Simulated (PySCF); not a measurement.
**SiI₂: singlet, from a linear start**

The task is one start of a wider search on SiI₂: the singlet, built as linear. It is relaxed, tested by its Hessian and followed downhill if it is a saddle.

Computed with PySCF 2.14.0. Level: PBE0, basis Si def2-TZVP, I def2-TZVP with ECP28, scalar-relativistic core potentials, no spin–orbit coupling, density fitting.

## Step 1: Where the work starts

3 atoms, charge 0, spin multiplicity 1.

Bond lengths: Si1–I2 2.490 Å, Si1–I3 2.490 Å. Angles: I2–Si1–I3 180.0°.

Z-matrix (Å, degrees; charge 0 multiplicity 1):
```
Si
I  1 2.4900
I  1 2.4900 2 180.00
```

## Step 2: Relaxation: linear start, singlet

One driver script runs all steps and calls PySCF; scf.py shows how it sets up the SCF of each step. The optimiser is the driver's own. Before each start the driver seeks the lowest SCF state from one or more starting densities and follows internal instabilities, so scf.py alone need not reach the same state.

The program finds D∞h symmetry in the start, which this walk keeps.

The input, scf.py:

```python
from pyscf import gto, scf, dft
mol = gto.M(atom='''
Si     0.000000     0.000000     0.000000
I      0.000000     0.000000     2.490000
I      0.000000     0.000000    -2.490000''',
    basis={'Si': 'def2-TZVP', 'I': 'def2-TZVP'},
    ecp={'I': 'def2-TZVP'},
    charge=0, spin=0)
mf = dft.RKS(mol, xc='PBE0')
mf.grids.atom_grid = (50, 194)
aux = {'Si': 'def2-universal-JKFIT', 'I': 'def2-universal-JKFIT'}
mf = mf.density_fit(auxbasis=aux)
mf.kernel()
```

Energy and gradient, step by step:

```csv
step,energy (Eh),change (kJ/mol),largest symmetric gradient (Eh/bohr)
0,-884.811190,0.00,0.02392
1,-884.815541,-11.42,0.00749
2,-884.816088,-12.86,0.00121
3,-884.816104,-12.90,0.00008
4,-884.816104,-12.90,0.00000
```

The walk needed 50 s of wall time on 8 threads, shared host.

End point (D∞h, 4 steps, 12.9 kJ/mol gained): Si–I 2.605 Å (×2); I–Si–I 180.0°.

## Step 3: Frequencies

On the finer grid the gradient is checked again; gradients at displacements of ±0.01 bohr then give force constants and infrared intensities.

Edit scf.py of step 2 so:

```diff
@@ -4,2 +4,2 @@
-I      0.000000     0.000000     2.490000
-I      0.000000     0.000000    -2.490000''',
+I      0.000000     0.000000     2.605433
+I      0.000000     0.000000    -2.605433''',
@@ -10 +10 @@
-mf.grids.atom_grid = (50, 194)
+mf.grids.atom_grid = (75, 302)
```

The driver hands on the density of the step before, so the log starts near convergence.

SCF at the final geometry:

```text
init E= -884.816101377169
  HOMO = -0.233620103974458  LUMO = -0.138822006764544  gap/eV = 2.57959
cycle= 1 E= -884.81610137717  delta_E= -1.36e-12  |g|= 1.15e-05  |ddm|= 2.4e-05
  HOMO = -0.233619000021437  LUMO = -0.138822071745952  gap/eV = 2.57956
cycle= 2 E= -884.816101377158  delta_E= 1.27e-11  |g|= 1.17e-05  |ddm|= 2.64e-05
  HOMO = -0.233619426258708  LUMO = -0.1388215824215  gap/eV = 2.57958
cycle= 3 E= -884.816101377183  delta_E= -2.5e-11  |g|= 4.25e-06  |ddm|= 1.81e-05
  HOMO = -0.233619639816238  LUMO = -0.13882254398731  gap/eV = 2.57956
Extra cycle  E= -884.816101377159  delta_E= 2.32e-11  |g|= 9.45e-06  |ddm|= 1.5e-05
converged SCF energy = -884.816101377159
```

The whole step took 66 s.

Geometry: D∞h; Si–I 2.605 Å (×2); I–Si–I 180.0°.

Modes, for the most abundant isotopes:

| symmetry | ω (cm⁻¹) | IR (km/mol) |
| --- | --- | --- |
| πu | 184i | 4.6 |
| σg+ | 137 | 0.0 |
| σu+ | 310 | 590 |

With 2 modes imaginary (up to 184i cm⁻¹) this point is a saddle.

Constants and moments:

```yaml
Dipole_moment: 0.00 D
Highest_occupied_level: -6.36 eV
Lowest_empty_level: -3.78 eV
Rotational_constants: 0.009784 cm⁻¹
Zero-point_energy_real_modes: 2.7 kJ/mol
Principal_polarisabilities: 63.7, 63.7, 227.1 bohr³
Atomisation_energy_without_zero-point_energy: 473 kJ/mol
Principal_traceless_quadrupole_moments_about_the_centre_of_mass: -9.53, 4.76, 4.76 D Å
```

Populations by atom (charges in e):

| atom | Mulliken | Löwdin | polar tensor | Mayer order to Si1 |
| --- | --- | --- | --- | --- |
| Si1 | 0.45 | 0.02 | 1.46 | – |
| I2,3 | -0.22 | -0.01 | -0.73 | 1.20 |

Outer orbital energies (eV). occupied: -19.30, -13.69, -9.97, -8.36, -8.36, -7.92, -7.92, -6.36; empty: -3.78, -3.78, -0.01, 2.90.

Mulliken populations on Si1: s 5.95, p 7.31, d 0.27, f 0.02.

## Step 4: Downhill along the imaginary mode

The start is the last point, displaced along its most imaginary mode.

The program finds C2v symmetry in the start, which this walk keeps. Threshold on the gradient: 0.0003 Eh/bohr, with a further test on the energy change.

Edit scf.py of step 3 so:

```diff
@@ -3,3 +3,3 @@
-Si     0.000000     0.000000     0.000000
-I      0.000000     0.000000     2.605433
-I      0.000000     0.000000    -2.605433''',
+Si     0.022430     0.117885     0.000000
+I     -0.002472    -0.012994     2.605433
+I     -0.002472    -0.012994    -2.605433''',
@@ -10 +10 @@
-mf.grids.atom_grid = (75, 302)
+mf.grids.atom_grid = (50, 194)
```

The optimiser's trace:

```csv
step,energy (Eh),change (kJ/mol),largest symmetric gradient (Eh/bohr)
0,-884.817106,0.00,0.00761
1,-884.821951,-12.72,0.01542
2,-884.833429,-42.86,0.01689
3,-884.840497,-61.41,0.03027
4,-884.846409,-76.94,0.02840
5,-884.865097,-126.00,0.01527
6,-884.873466,-147.97,0.00711
7,-884.874072,-149.57,0.00281
8,-884.874172,-149.83,0.00019
9,-884.874172,-149.83,0.00008
```

The walk took 66 s.

After 9 steps and 149.8 kJ/mol it ends at C2v: Si–I 2.475 Å (×2); I–Si–I 102.8°.

## Step 5: Is it a minimum? Harmonic modes

As before: finer grid, then central differences.

Edit scf.py of step 4 so:

```diff
@@ -3,3 +3,3 @@
-Si     0.022430     0.117885     0.000000
-I     -0.002472    -0.012994     2.605433
-I     -0.002472    -0.012994    -2.605433''',
+Si     0.259529     1.364030    -0.000000
+I     -0.028399    -0.149260     1.936273
+I     -0.028399    -0.149260    -1.936273''',
@@ -10 +10 @@
-mf.grids.atom_grid = (50, 194)
+mf.grids.atom_grid = (75, 302)
```

SCF at the final geometry:

```text
init E= -884.874200713931
  HOMO = -0.261577361468897  LUMO = -0.1198136822674  gap/eV = 3.85759
cycle= 1 E= -884.874200713926  delta_E= 5.46e-12  |g|= 5.04e-06  |ddm|= 9.74e-06
  HOMO = -0.261577548846205  LUMO = -0.119814328515989  gap/eV = 3.85757
Extra cycle  E= -884.874200713913  delta_E= 1.34e-11  |g|= 8.11e-06  |ddm|= 1.46e-05
converged SCF energy = -884.874200713913
```

The whole step took 83 s.

Geometry: C2v; Si–I 2.474 Å (×2); I–Si–I 103.0°.

Modes, for the most abundant isotopes:

```json
{"symmetry": "a1", "ω (cm⁻¹)": "87", "IR (km/mol)": "0.0", "μ (u)": "100.12"}
{"symmetry": "a1", "ω (cm⁻¹)": "343", "IR (km/mol)": "27.1", "μ (u)": "32.39"}
{"symmetry": "b2", "ω (cm⁻¹)": "349", "IR (km/mol)": "141", "μ (u)": "31.75"}
```

All wavenumbers are real: a minimum.

Constants and moments:

```yaml
Dipole_moment: 0.60 D
Highest_occupied_level: -7.12 eV
Lowest_empty_level: -3.26 eV
Rotational_constants: 0.2819, 0.01772, 0.01667 cm⁻¹
Zero-point_energy: 4.7 kJ/mol
Principal_polarisabilities: 61.5, 88.8, 138.8 bohr³
Atomisation_energy_without_zero-point_energy: 626 kJ/mol
Principal_traceless_quadrupole_moments_about_the_centre_of_mass: -1.62, 0.36, 1.27 D Å
Entropy_at_298.15_K_and_1_bar: 321.7 J/(mol K)
Heat_capacity_Cp_at_298.15_K: 54.7 J/(mol K)
Enthalpy_at_298.15_K_above_0_K: 13.83 kJ/mol
Rotational_symmetry_number: 2
```

Populations by atom (charges in e):

```
atom  Mulliken  Löwdin  polar tensor  Mayer order to Si1
 Si1      0.24   -0.23          0.91                   –
I2,3     -0.12    0.12         -0.46                1.28
```

Outer orbital energies (eV). occupied: -19.44, -13.47, -9.81, -8.94, -8.73, -7.97, -7.56, -7.12; empty: -3.26, -1.14, -0.73, 2.99.

Mulliken populations on Si1: s 5.86, p 7.64, d 0.24, f 0.02.

## Step 6: The points found, side by side

| spin | group | bonds | imaginary modes (cm⁻¹) | ΔE (kJ/mol) | with zero-point energy |
| --- | --- | --- | --- | --- | --- |
| singlet | C2v | Si–I 2.474 Å (×2) | none | 0.0 | 0.0 |
| singlet | D∞h | Si–I 2.605 Å (×2) | 184i, 184i | 152.5 | – |

## Step 7: Summary of results

```
                                 quantity                             value
                                  minimum                      singlet, C2v
                                 geometry  Si–I 2.474 Å (×2); I–Si–I 103.0°
                       wavenumbers (cm⁻¹)       87 (a1), 343 (a1), 349 (b2)
                            dipole moment                            0.60 D
     highest occupied, lowest empty level                   -7.12, -3.26 eV
               polar-tensor charge of Si1                           +0.91 e
                        zero-point energy                        4.7 kJ/mol
                      entropy at 298.15 K                   321.7 J/(mol K)
atomisation energy (no zero-point energy)                        626 kJ/mol
```

In words: The linear start (D∞h) ends in a minimum of C2v symmetry, after a first stop at a second-order saddle point 152.5 kJ/mol higher, from which it was pushed off along an imaginary mode. In the infrared the band at 349 cm⁻¹ (b2) leads. Only this shape and spin were tried, so other structures or states may lie lower. Take wavenumbers under 90 cm⁻¹ as rough. Spin–orbit coupling is left out.

The search up to here needed 5 min of wall time on 8 threads, shared host.
